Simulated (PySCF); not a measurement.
# ZnSi (triplet): changing the method, part 2 of 3

PySCF 2.14.0; each run moves one setting of the base script, with the edits that it forces. Earlier steps stand in the parts before.

### Step 6. NEVPT2 (ROHF)

Run 4 changes step after the SCF: mp2 → nevpt2; SCF type: UHF → ROHF; active space: none → 6 electrons in 6 orbitals.

input.py reads:

```python
from pyscf import gto, scf, mcscf, mrpt

mol = gto.M(
    atom='Zn 0 0 0; Si 0 0 2.075',
    basis='x2c-svpall',
    charge=0,
    spin=2,
    verbose=4,
)
mf = scf.ROHF(mol)
mf = mf.sfx2c1e()
mf = mf.density_fit(auxbasis='def2-universal-jkfit')
mf.kernel()
mc = mcscf.CASSCF(mf, 6, 6)
mc.kernel()
mc.analyze()
mrpt.NEVPT(mc).kernel()
mf.dip_moment()
print('orbital energies (hartree):', mf.mo_energy[..., max(0, mol.nelec[1]-3):mol.nelec[0]+3].round(4))
```

Run with:

```
python input.py
```

The log of the run:

```text
[lines on the frontier levels of each cycle are left out]
[... 20 set-up lines left out, the same as in an earlier log ...]
******** <class 'pyscf.df.df_jk.DFsfX2C1eROHF'> ********
method = DFsfX2C1eROHF
[... 11 set-up lines left out, the same as in an earlier log ...]
num. doubly occ = 21  num. singly occ = 2
[... 7 set-up lines left out, the same as in an earlier log ...]
init E= -2083.47386317136
cycle= 1 E= -2083.25142334163  delta_E= 0.222  |g|= 0.218  |ddm|= 1.19
cycle= 2 E= -2083.26055991984  delta_E= -0.00914  |g|= 0.186  |ddm|= 0.372
cycle= 3 E= -2083.2653646547  delta_E= -0.0048  |g|= 0.0171  |ddm|= 0.0994
cycle= 4 E= -2083.26551371135  delta_E= -0.000149  |g|= 0.00466  |ddm|= 0.0425
cycle= 5 E= -2083.26553699223  delta_E= -2.33e-05  |g|= 0.00247  |ddm|= 0.0133
cycle= 6 E= -2083.26554261419  delta_E= -5.62e-06  |g|= 0.000672  |ddm|= 0.00732
cycle= 7 E= -2083.26554364697  delta_E= -1.03e-06  |g|= 0.000281  |ddm|= 0.00298
cycle= 8 E= -2083.2655437853  delta_E= -1.38e-07  |g|= 7.98e-05  |ddm|= 0.00128
cycle= 9 E= -2083.26554379424  delta_E= -8.94e-09  |g|= 1.37e-05  |ddm|= 0.000456
cycle= 10 E= -2083.26554379448  delta_E= -2.4e-10  |g|= 2.9e-06  |ddm|= 6.65e-05
Extra cycle  E= -2083.26554379448  delta_E= -6.37e-12  |g|= 1.25e-06  |ddm|= 9.95e-06
converged SCF energy = -2083.26554379448

******** <class 'pyscf.mcscf.df.DFCASSCF'> ********
CAS (4e+2e, 6o), ncore = 19, nvir = 29
max_cycle_macro = 50
max_cycle_micro = 4
conv_tol = 1e-07
conv_tol_grad = None
orbital rotation max_stepsize = 0.02
orbital rotation threshold for CI restart = 0.01
augmented hessian ah_max_cycle = 30
augmented hessian ah_conv_tol = 1e-12
augmented hessian ah_linear dependence = 1e-14
augmented hessian ah_level shift = 1e-08
augmented hessian ah_start_tol = 2.5
augmented hessian ah_start_cycle = 3
augmented hessian ah_grad_trust_region = 3
kf_trust_region = 3
kf_interval = 4
ci_response_space = 4
ci_grad_trust_region = 3
with_dep4 0
natorb = False
canonicalization = True
sorting_mo_energy = False
ao2mo_level = 2
internal_rotation = False
******** <class 'pyscf.fci.direct_spin1.FCISolver'> ********
max. cycles = 50
conv_tol = 1e-08
davidson only = False
linear dependence = 1e-12
level shift = 0.001
max iter space = 12
nroots = 1
pspace_size = 400
spin = None
DFCASCI/DFCASSCF: density fitting for JK matrix and 2e integral transformation
CASCI E = -2083.28795626197  S^2 = 2.0000000
Set conv_tol_grad to 0.000316228
macro iter   1 ( 21 JK    4 micro), CASSCF E = -2083.29630356594  dE = -8.34730397e-03  S^2 = 2.0000000
               |grad[o]|=0.0426  |grad[c]|=0.0118  |ddm|=0.0518  |maxRot[o]|=0.311
macro iter   2 ( 21 JK    4 micro), CASSCF E = -2083.30193528597  dE = -5.63172003e-03  S^2 = 2.0000000
               |grad[o]|=0.0253  |grad[c]|=0.00866  |ddm|=0.012  |maxRot[o]|=0.312
macro iter   3 ( 20 JK    4 micro), CASSCF E = -2083.30438700947  dE = -2.45172351e-03  S^2 = 2.0000002
               |grad[o]|=0.0136  |grad[c]|=0.0051  |ddm|=0.00878  |maxRot[o]|=0.293
macro iter   4 ( 13 JK    4 micro), CASSCF E = -2083.30446268946  dE = -7.56799914e-05  S^2 = 2.0000000
               |grad[o]|=0.00209  |grad[c]|=0.00135  |ddm|=0.00373  |maxRot[o]|=0.0422
macro iter   5 (  9 JK    3 micro), CASSCF E = -2083.30446876154  dE = -6.07207494e-06  S^2 = 2.0000000
               |grad[o]|=0.00103  |grad[c]|=0.000118  |ddm|=0.00101  |maxRot[o]|=0.013
macro iter   6 (  3 JK    1 micro), CASSCF E = -2083.30446883372  dE = -7.21793185e-08  S^2 = 2.0000000
               |grad[o]|=0.000112  |grad[c]|=4.1e-05  |ddm|=9.08e-05  |maxRot[o]|=0.00139
1-step CASSCF converged in   6 macro ( 87 JK  20 micro) steps
CASSCF canonicalization
Density matrix diagonal elements [1.97999299 1.83425336 1.         1.         0.15421435 0.0315393 ]
CASSCF energy = -2083.30446883372
CASCI E = -2083.30446883372  E(CI) = -6.65810136996652  S^2 = 2.0000000
Natural occ [1.98108363 1.837304   1.         1.         0.16255813 0.01905425]
Natural orbital (expansion on meta-Lowdin AOs) in CAS space
               #1        #2        #3        #4        #5
0 Zn 1s          0.00003   0.00004  -0.00000   0.00000  -0.00009
0 Zn 2s         -0.00009  -0.00006   0.00000  -0.00000   0.00015
0 Zn 3s          0.00081   0.00037  -0.00000  -0.00000   0.00011
0 Zn 4s          0.41049   0.68632  -0.00000  -0.00000   0.54017
0 Zn 5s         -0.04680  -0.01039  -0.00000  -0.00000   0.04709
0 Zn 2px         0.00000  -0.00000  -0.00035   0.00008   0.00000
0 Zn 2py        -0.00000   0.00000  -0.00008  -0.00035  -0.00000
0 Zn 2pz        -0.00038   0.00025  -0.00000   0.00000   0.00010
0 Zn 3px        -0.00000  -0.00000  -0.00074   0.00018   0.00000
0 Zn 3py         0.00000   0.00000  -0.00018  -0.00074   0.00000
0 Zn 3pz        -0.00790  -0.00204   0.00000   0.00000   0.00135
0 Zn 4px         0.00000   0.00000   0.16626  -0.04029  -0.00000
0 Zn 4py         0.00000   0.00000   0.04029   0.16626   0.00000
0 Zn 4pz         0.06798  -0.02820   0.00000   0.00000  -0.28427
0 Zn 3dxy        0.00000  -0.00000  -0.00000  -0.00000   0.00000
0 Zn 3dyz       -0.00000  -0.00000  -0.01054  -0.04347  -0.00000
0 Zn 3dz^2       0.03347   0.07652  -0.00000   0.00000   0.06702
0 Zn 3dxz        0.00000   0.00000  -0.04347   0.01054  -0.00000
0 Zn 3dx2-y2    -0.00000  -0.00000  -0.00000  -0.00000  -0.00000
0 Zn 4dxy       -0.00000   0.00000   0.00000  -0.00000  -0.00000
0 Zn 4dyz        0.00000   0.00000   0.00602   0.02485   0.00000
0 Zn 4dz^2       0.00634   0.03099  -0.00000  -0.00000   0.04634
0 Zn 4dxz        0.00000   0.00000   0.02485  -0.00602  -0.00000
0 Zn 4dx2-y2     0.00000   0.00000   0.00000   0.00000  -0.00000
0 Zn 5dxy       -0.00000  -0.00000   0.00000  -0.00000  -0.00000
0 Zn 5dyz        0.00000   0.00000   0.00514   0.02121   0.00000
0 Zn 5dz^2      -0.00218   0.04439   0.00000  -0.00000   0.09327
0 Zn 5dxz        0.00000   0.00000   0.02121  -0.00514   0.00000
0 Zn 5dx2-y2     0.00000   0.00000   0.00000  -0.00000  -0.00000
0 Zn 4f-3       -0.00000   0.00000   0.00000  -0.00000   0.00000
0 Zn 4f-2        0.00000  -0.00000   0.00000   0.00000   0.00000
0 Zn 4f-1        0.00000   0.00000   0.00028   0.00116  -0.00000
0 Zn 4f+0        0.00064   0.00105  -0.00000   0.00000   0.00108
0 Zn 4f+1       -0.00000  -0.00000   0.00116  -0.00028  -0.00000
0 Zn 4f+2       -0.00000   0.00000   0.00000  -0.00000   0.00000
0 Zn 4f+3        0.00000   0.00000  -0.00000  -0.00000   0.00000
1 Si 1s         -0.00064   0.00031  -0.00000   0.00000   0.00030
1 Si 2s          0.02588  -0.00569  -0.00000  -0.00000   0.00133
1 Si 3s          0.89026  -0.42349   0.00000  -0.00000  -0.08123
1 Si 4s          0.01646  -0.09317   0.00000   0.00000  -0.15140
1 Si 2px        -0.00000   0.00000  -0.00121   0.00029   0.00000
1 Si 2py         0.00000  -0.00000  -0.00029  -0.00121   0.00000
1 Si 2pz         0.00277   0.00086  -0.00000   0.00000  -0.00071
1 Si 3px        -0.00000   0.00000   0.95064  -0.23040   0.00000
1 Si 3py         0.00000   0.00000   0.23040   0.95064   0.00000
1 Si 3pz        -0.16300  -0.57423   0.00000  -0.00000   0.75780
1 Si 4px        -0.00000   0.00000   0.06754  -0.01637   0.00000
1 Si 4py         0.00000  -0.00000   0.01637   0.06754  -0.00000
1 Si 4pz         0.01751   0.02260  -0.00000  -0.00000   0.00480
1 Si 3dxy        0.00000  -0.00000   0.00000   0.00000   0.00000
1 Si 3dyz       -0.00000  -0.00000  -0.01821  -0.07512   0.00000
1 Si 3dz^2       0.05547   0.03110  -0.00000   0.00000  -0.07780
1 Si 3dxz       -0.00000  -0.00000  -0.07512   0.01821  -0.00000
1 Si 3dx2-y2     0.00000  -0.00000   0.00000   0.00000   0.00000
               #6
0 Zn 1s          0.00009
0 Zn 2s         -0.00017
0 Zn 3s          0.00061
0 Zn 4s         -0.07204
0 Zn 5s          0.30553
0 Zn 2px        -0.00000
0 Zn 2py         0.00000
0 Zn 2pz        -0.00075
0 Zn 3px         0.00000
0 Zn 3py        -0.00000
0 Zn 3pz         0.00051
0 Zn 4px        -0.00000
0 Zn 4py         0.00000
0 Zn 4pz        -0.48840
0 Zn 3dxy       -0.00000
0 Zn 3dyz        0.00000
0 Zn 3dz^2       0.00155
0 Zn 3dxz        0.00000
0 Zn 3dx2-y2     0.00000
0 Zn 4dxy        0.00000
0 Zn 4dyz        0.00000
0 Zn 4dz^2      -0.05420
0 Zn 4dxz       -0.00000
0 Zn 4dx2-y2    -0.00000
0 Zn 5dxy        0.00000
0 Zn 5dyz        0.00000
0 Zn 5dz^2       0.08178
0 Zn 5dxz       -0.00000
0 Zn 5dx2-y2    -0.00000
0 Zn 4f-3       -0.00000
0 Zn 4f-2       -0.00000
0 Zn 4f-1        0.00000
0 Zn 4f+0       -0.00625
0 Zn 4f+1       -0.00000
0 Zn 4f+2       -0.00000
0 Zn 4f+3       -0.00000
1 Si 1s          0.00017
1 Si 2s          0.00128
1 Si 3s          0.09744
1 Si 4s          0.12103
1 Si 2px        -0.00000
1 Si 2py        -0.00000
1 Si 2pz         0.00001
1 Si 3px         0.00000
1 Si 3py        -0.00000
1 Si 3pz        -0.20063
1 Si 4px        -0.00000
1 Si 4py         0.00000
1 Si 4pz        -0.09778
1 Si 3dxy        0.00000
1 Si 3dyz       -0.00000
1 Si 3dz^2      -0.76112
1 Si 3dxz        0.00000
1 Si 3dx2-y2    -0.00000
<mo_coeff-mcscf|mo_coeff-hf>  1      1        1.00000000
<mo_coeff-mcscf|mo_coeff-hf>  2      2        0.99999999
<mo_coeff-mcscf|mo_coeff-hf>  3      3        0.99999996
<mo_coeff-mcscf|mo_coeff-hf>  4      5        0.99987018
<mo_coeff-mcscf|mo_coeff-hf>  5      6        0.99987018
<mo_coeff-mcscf|mo_coeff-hf>  6      4        0.99999996
<mo_coeff-mcscf|mo_coeff-hf>  7      7        0.99996345
<mo_coeff-mcscf|mo_coeff-hf>  8      8        0.99999712
<mo_coeff-mcscf|mo_coeff-hf>  9      9        0.99999800
<mo_coeff-mcscf|mo_coeff-hf>  10     10       0.99999509
<mo_coeff-mcscf|mo_coeff-hf>  11     11       0.99999509
<mo_coeff-mcscf|mo_coeff-hf>  12     12       0.99997798
<mo_coeff-mcscf|mo_coeff-hf>  13     13       0.99999921
<mo_coeff-mcscf|mo_coeff-hf>  14     14       0.99999921
<mo_coeff-mcscf|mo_coeff-hf>  15     16       0.99999670
<mo_coeff-mcscf|mo_coeff-hf>  16     17       0.99999670
[... 41 lines left out ...]
  [0 1 2 3]            [0 1]                           0.944720382953
  [0 1 2 3]            [0 4]                           0.115449989092
  [0 2 3 4]            [0 4]                          -0.233144475594
 ** Mulliken pop on meta-lowdin orthogonal AOs  **
 ** Mulliken pop  **
pop of  0 Zn 1s           2.00000
pop of  0 Zn 2s           2.00000
pop of  0 Zn 3s           2.00000
pop of  0 Zn 4s           1.27160
pop of  0 Zn 5s           0.00669
pop of  0 Zn 2px          2.00000
pop of  0 Zn 2py          2.00000
pop of  0 Zn 2pz          2.00000
pop of  0 Zn 3px          2.00000
pop of  0 Zn 3py          2.00000
pop of  0 Zn 3pz          1.99998
pop of  0 Zn 4px          0.02929
pop of  0 Zn 4py          0.02929
pop of  0 Zn 4pz          0.02832
pop of  0 Zn 3dxy         1.99997
pop of  0 Zn 3dyz         1.99746
pop of  0 Zn 3dz^2        1.98787
pop of  0 Zn 3dxz         1.99746
pop of  0 Zn 3dx2-y2      1.99997
pop of  0 Zn 4dxy         0.00001
pop of  0 Zn 4dyz         0.00076
pop of  0 Zn 4dz^2        0.00242
pop of  0 Zn 4dxz         0.00076
pop of  0 Zn 4dx2-y2      0.00001
pop of  0 Zn 5dxy         0.00000
pop of  0 Zn 5dyz         0.00048
pop of  0 Zn 5dz^2        0.00519
pop of  0 Zn 5dxz         0.00048
pop of  0 Zn 5dx2-y2      0.00000
pop of  0 Zn 4f-3         0.00000
pop of  0 Zn 4f-2         0.00000
pop of  0 Zn 4f-1         0.00000
pop of  0 Zn 4f+0         0.00000
pop of  0 Zn 4f+1         0.00000
pop of  0 Zn 4f+2         0.00000
pop of  0 Zn 4f+3         0.00000
pop of  1 Si 1s           2.00000
pop of  1 Si 2s           1.99996
pop of  1 Si 3s           1.90253
pop of  1 Si 4s           0.02055
pop of  1 Si 2px          2.00000
pop of  1 Si 2py          2.00000
pop of  1 Si 2pz          1.99997
pop of  1 Si 3px          0.96074
pop of  1 Si 3py          0.96074
pop of  1 Si 3pz          0.75270
pop of  1 Si 4px          0.00494
pop of  1 Si 4py          0.00494
pop of  1 Si 4pz          0.00201
pop of  1 Si 3dxy         0.00002
pop of  1 Si 3dyz         0.00634
pop of  1 Si 3dz^2        0.02021
pop of  1 Si 3dxz         0.00634
pop of  1 Si 3dx2-y2      0.00002
 ** Mulliken atomic charges  **
charge of    0Zn =      0.64201
charge of    1Si =     -0.64201
Mulliken spin population analysis on meta-Lowdin AOs:
 ** Mulliken pop on meta-lowdin orthogonal AOs  **
 ** Mulliken pop  **
pop of  0 Zn 1s           0.00000
pop of  0 Zn 2s           0.00000
pop of  0 Zn 3s           0.00000
pop of  0 Zn 4s          -0.11966
pop of  0 Zn 5s          -0.00082
pop of  0 Zn 2px          0.00000
pop of  0 Zn 2py          0.00000
pop of  0 Zn 2pz          0.00000
pop of  0 Zn 3px          0.00000
pop of  0 Zn 3py          0.00000
pop of  0 Zn 3pz          0.00000
pop of  0 Zn 4px          0.02888
pop of  0 Zn 4py          0.02888
pop of  0 Zn 4pz         -0.00541
pop of  0 Zn 3dxy        -0.00000
pop of  0 Zn 3dyz         0.00197
pop of  0 Zn 3dz^2       -0.00161
pop of  0 Zn 3dxz         0.00197
pop of  0 Zn 3dx2-y2      0.00000
pop of  0 Zn 4dxy         0.00000
pop of  0 Zn 4dyz         0.00065
pop of  0 Zn 4dz^2       -0.00029
pop of  0 Zn 4dxz         0.00065
pop of  0 Zn 4dx2-y2      0.00000
pop of  0 Zn 5dxy        -0.00000
pop of  0 Zn 5dyz         0.00047
pop of  0 Zn 5dz^2       -0.00149
pop of  0 Zn 5dxz         0.00047
pop of  0 Zn 5dx2-y2     -0.00000
pop of  0 Zn 4f-3         0.00000
pop of  0 Zn 4f-2        -0.00000
pop of  0 Zn 4f-1         0.00000
pop of  0 Zn 4f+0        -0.00000
pop of  0 Zn 4f+1         0.00000
pop of  0 Zn 4f+2        -0.00000
pop of  0 Zn 4f+3         0.00000
pop of  1 Si 1s          -0.00000
pop of  1 Si 2s           0.00001
pop of  1 Si 3s           0.02120
pop of  1 Si 4s          -0.00228
pop of  1 Si 2px          0.00000
pop of  1 Si 2py          0.00000
pop of  1 Si 2pz          0.00000
pop of  1 Si 3px          0.94431
pop of  1 Si 3py          0.94431
pop of  1 Si 3pz          0.13530
pop of  1 Si 4px          0.00477
pop of  1 Si 4py          0.00477
pop of  1 Si 4pz         -0.00000
pop of  1 Si 3dxy         0.00000
pop of  1 Si 3dyz         0.00590
pop of  1 Si 3dz^2        0.00114
pop of  1 Si 3dxz         0.00590
pop of  1 Si 3dx2-y2     -0.00000
 ** Mulliken atomic charges  **
charge of    0Zn =     30.06532
charge of    1Si =     11.93468
spop of 0 Zn 1s         0.00000
spop of 0 Zn 2s         0.00000
spop of 0 Zn 3s         0.00000
spop of 0 Zn 4s        -0.11966
spop of 0 Zn 5s        -0.00082
spop of 0 Zn 2px        0.00000
spop of 0 Zn 2py        0.00000
spop of 0 Zn 2pz        0.00000
spop of 0 Zn 3px        0.00000
spop of 0 Zn 3py        0.00000
spop of 0 Zn 3pz        0.00000
spop of 0 Zn 4px        0.02888
spop of 0 Zn 4py        0.02888
spop of 0 Zn 4pz       -0.00541
spop of 0 Zn 3dxy      -0.00000
spop of 0 Zn 3dyz       0.00197
spop of 0 Zn 3dz^2     -0.00161
spop of 0 Zn 3dxz       0.00197
spop of 0 Zn 3dx2-y2    0.00000
spop of 0 Zn 4dxy       0.00000
spop of 0 Zn 4dyz       0.00065
spop of 0 Zn 4dz^2     -0.00029
spop of 0 Zn 4dxz       0.00065
spop of 0 Zn 4dx2-y2    0.00000
spop of 0 Zn 5dxy      -0.00000
spop of 0 Zn 5dyz       0.00047
spop of 0 Zn 5dz^2     -0.00149
spop of 0 Zn 5dxz       0.00047
spop of 0 Zn 5dx2-y2   -0.00000
spop of 0 Zn 4f-3       0.00000
spop of 0 Zn 4f-2      -0.00000
spop of 0 Zn 4f-1       0.00000
spop of 0 Zn 4f+0      -0.00000
spop of 0 Zn 4f+1       0.00000
spop of 0 Zn 4f+2      -0.00000
spop of 0 Zn 4f+3       0.00000
spop of 1 Si 1s        -0.00000
spop of 1 Si 2s         0.00001
spop of 1 Si 3s         0.02120
spop of 1 Si 4s        -0.00228
spop of 1 Si 2px        0.00000
spop of 1 Si 2py        0.00000
spop of 1 Si 2pz        0.00000
spop of 1 Si 3px        0.94431
spop of 1 Si 3py        0.94431
spop of 1 Si 3pz        0.13530
spop of 1 Si 4px        0.00477
spop of 1 Si 4py        0.00477
spop of 1 Si 4pz       -0.00000
spop of 1 Si 3dxy       0.00000
spop of 1 Si 3dyz       0.00590
spop of 1 Si 3dz^2      0.00114
spop of 1 Si 3dxz       0.00590
spop of 1 Si 3dx2-y2   -0.00000
Mulliken atomic spins:
spin of  0Zn =     -0.06532
spin of  1Si =      2.06532

******** <class 'pyscf.mrpt.nevpt2.NEVPT'> ********
NEVPT2 (4e+2e, 6o), ncore = 19, nvir = 29
root = 0
Natural occ [1.98108363 1.837304   1.         1.         0.16255813 0.01905425]
Natural orbital (expansion on meta-Lowdin AOs) in CAS space
               #1        #2        #3        #4        #5
0 Zn 1s          0.00003   0.00004  -0.00000   0.00000  -0.00009
0 Zn 2s         -0.00009  -0.00006   0.00000  -0.00000   0.00015
0 Zn 3s          0.00081   0.00037  -0.00000  -0.00000   0.00011
0 Zn 4s          0.41049   0.68632  -0.00000  -0.00000   0.54017
0 Zn 5s         -0.04680  -0.01039  -0.00000  -0.00000   0.04709
0 Zn 2px         0.00000  -0.00000  -0.00035   0.00008   0.00000
0 Zn 2py        -0.00000   0.00000  -0.00008  -0.00035  -0.00000
0 Zn 2pz        -0.00038   0.00025  -0.00000   0.00000   0.00010
0 Zn 3px        -0.00000  -0.00000  -0.00074   0.00018   0.00000
0 Zn 3py         0.00000   0.00000  -0.00018  -0.00074   0.00000
0 Zn 3pz        -0.00790  -0.00204   0.00000   0.00000   0.00135
0 Zn 4px         0.00000   0.00000   0.16626  -0.04029  -0.00000
0 Zn 4py         0.00000   0.00000   0.04029   0.16626   0.00000
0 Zn 4pz         0.06798  -0.02820   0.00000   0.00000  -0.28427
0 Zn 3dxy        0.00000  -0.00000  -0.00000  -0.00000   0.00000
0 Zn 3dyz       -0.00000  -0.00000  -0.01054  -0.04347  -0.00000
0 Zn 3dz^2       0.03347   0.07652  -0.00000   0.00000   0.06702
0 Zn 3dxz        0.00000   0.00000  -0.04347   0.01054  -0.00000
0 Zn 3dx2-y2    -0.00000  -0.00000  -0.00000  -0.00000  -0.00000
0 Zn 4dxy       -0.00000   0.00000   0.00000  -0.00000  -0.00000
0 Zn 4dyz        0.00000   0.00000   0.00602   0.02485   0.00000
0 Zn 4dz^2       0.00634   0.03099  -0.00000  -0.00000   0.04634
0 Zn 4dxz        0.00000   0.00000   0.02485  -0.00602  -0.00000
0 Zn 4dx2-y2     0.00000   0.00000   0.00000   0.00000  -0.00000
0 Zn 5dxy       -0.00000  -0.00000   0.00000  -0.00000  -0.00000
0 Zn 5dyz        0.00000   0.00000   0.00514   0.02121   0.00000
0 Zn 5dz^2      -0.00218   0.04439   0.00000  -0.00000   0.09327
0 Zn 5dxz        0.00000   0.00000   0.02121  -0.00514   0.00000
0 Zn 5dx2-y2     0.00000   0.00000   0.00000  -0.00000  -0.00000
0 Zn 4f-3       -0.00000   0.00000   0.00000  -0.00000   0.00000
0 Zn 4f-2        0.00000  -0.00000   0.00000   0.00000   0.00000
0 Zn 4f-1        0.00000   0.00000   0.00028   0.00116  -0.00000
0 Zn 4f+0        0.00064   0.00105  -0.00000   0.00000   0.00108
0 Zn 4f+1       -0.00000  -0.00000   0.00116  -0.00028  -0.00000
0 Zn 4f+2       -0.00000   0.00000   0.00000  -0.00000   0.00000
0 Zn 4f+3        0.00000   0.00000  -0.00000  -0.00000   0.00000
1 Si 1s         -0.00064   0.00031  -0.00000   0.00000   0.00030
1 Si 2s          0.02588  -0.00569  -0.00000  -0.00000   0.00133
1 Si 3s          0.89026  -0.42349   0.00000  -0.00000  -0.08123
1 Si 4s          0.01646  -0.09317   0.00000   0.00000  -0.15140
1 Si 2px        -0.00000   0.00000  -0.00121   0.00029   0.00000
1 Si 2py         0.00000  -0.00000  -0.00029  -0.00121   0.00000
1 Si 2pz         0.00277   0.00086  -0.00000   0.00000  -0.00071
1 Si 3px        -0.00000   0.00000   0.95064  -0.23040   0.00000
1 Si 3py         0.00000   0.00000   0.23040   0.95064   0.00000
1 Si 3pz        -0.16300  -0.57423   0.00000  -0.00000   0.75780
1 Si 4px        -0.00000   0.00000   0.06754  -0.01637   0.00000
1 Si 4py         0.00000  -0.00000   0.01637   0.06754  -0.00000
1 Si 4pz         0.01751   0.02260  -0.00000  -0.00000   0.00480
1 Si 3dxy        0.00000  -0.00000   0.00000   0.00000   0.00000
1 Si 3dyz       -0.00000  -0.00000  -0.01821  -0.07512   0.00000
1 Si 3dz^2       0.05547   0.03110  -0.00000   0.00000  -0.07780
1 Si 3dxz       -0.00000  -0.00000  -0.07512   0.01821  -0.00000
1 Si 3dx2-y2     0.00000  -0.00000   0.00000   0.00000   0.00000
               #6
0 Zn 1s          0.00009
0 Zn 2s         -0.00017
0 Zn 3s          0.00061
0 Zn 4s         -0.07204
0 Zn 5s          0.30553
0 Zn 2px        -0.00000
0 Zn 2py         0.00000
0 Zn 2pz        -0.00075
0 Zn 3px         0.00000
0 Zn 3py        -0.00000
0 Zn 3pz         0.00051
0 Zn 4px        -0.00000
0 Zn 4py         0.00000
0 Zn 4pz        -0.48840
0 Zn 3dxy       -0.00000
0 Zn 3dyz        0.00000
0 Zn 3dz^2       0.00155
0 Zn 3dxz        0.00000
0 Zn 3dx2-y2     0.00000
0 Zn 4dxy        0.00000
0 Zn 4dyz        0.00000
0 Zn 4dz^2      -0.05420
0 Zn 4dxz       -0.00000
0 Zn 4dx2-y2    -0.00000
0 Zn 5dxy        0.00000
0 Zn 5dyz        0.00000
0 Zn 5dz^2       0.08178
0 Zn 5dxz       -0.00000
0 Zn 5dx2-y2    -0.00000
0 Zn 4f-3       -0.00000
0 Zn 4f-2       -0.00000
0 Zn 4f-1        0.00000
0 Zn 4f+0       -0.00625
0 Zn 4f+1       -0.00000
0 Zn 4f+2       -0.00000
0 Zn 4f+3       -0.00000
1 Si 1s          0.00017
1 Si 2s          0.00128
1 Si 3s          0.09744
1 Si 4s          0.12103
1 Si 2px        -0.00000
1 Si 2py        -0.00000
1 Si 2pz         0.00001
1 Si 3px         0.00000
1 Si 3py        -0.00000
1 Si 3pz        -0.20063
1 Si 4px        -0.00000
1 Si 4py         0.00000
1 Si 4pz        -0.09778
1 Si 3dxy        0.00000
1 Si 3dyz       -0.00000
1 Si 3dz^2      -0.76112
1 Si 3dxz        0.00000
1 Si 3dx2-y2    -0.00000
<CAS-nat-orb|mo-hf>  20     20       0.97844412
<CAS-nat-orb|mo-hf>  21     21       0.99443523
<CAS-nat-orb|mo-hf>  22     22       0.92009596
<CAS-nat-orb|mo-hf>  23     23       0.92009596
<CAS-nat-orb|mo-hf>  24     24       0.93342562
<CAS-nat-orb|mo-hf>  25     29       0.80649490
Using density fitting integrals for NEVPT2
Sr    (-1)',   E = -0.03233133511718
Si    (+1)',   E = -0.00069755012017
Sijrs (0)  ,   E = -0.32836421594480
Sijr  (+1) ,   E = -0.01441961333156
Srsi  (-1) ,   E = -0.01872240962457
Srs   (-2) ,   E = -0.02549400503394
Sij   (+2) ,   E = -0.00048462477788
Sir   (0)' ,   E = -0.00846422127209
Nevpt2 Energy = -0.428977975222174
Dipole moment(X, Y, Z, Debye):  0.00000, -0.00000, -3.48888
orbital energies (hartree): [-0.8157 -0.5698 -0.3034 -0.1028 -0.1028  0.0069  0.188   0.1896]
```

Wall time 9.6 s (1 thread, shared host).

Result: E(SCF) = -2083.265544 Eh (+0.1071 eV from the base), 10 cycles, E(CAS) − E(SCF) = -0.03893 Eh, NEVPT2 = -0.42898 Eh, μ = 3.49 D (of the SCF density).

Natural occupations of the active orbitals: 1.98, 1.84, 1.00, 1.00, 0.16, 0.02. 2 lie more than 0.1 from a whole number, so several configurations matter.

(Part 2 of 3 ends here.)
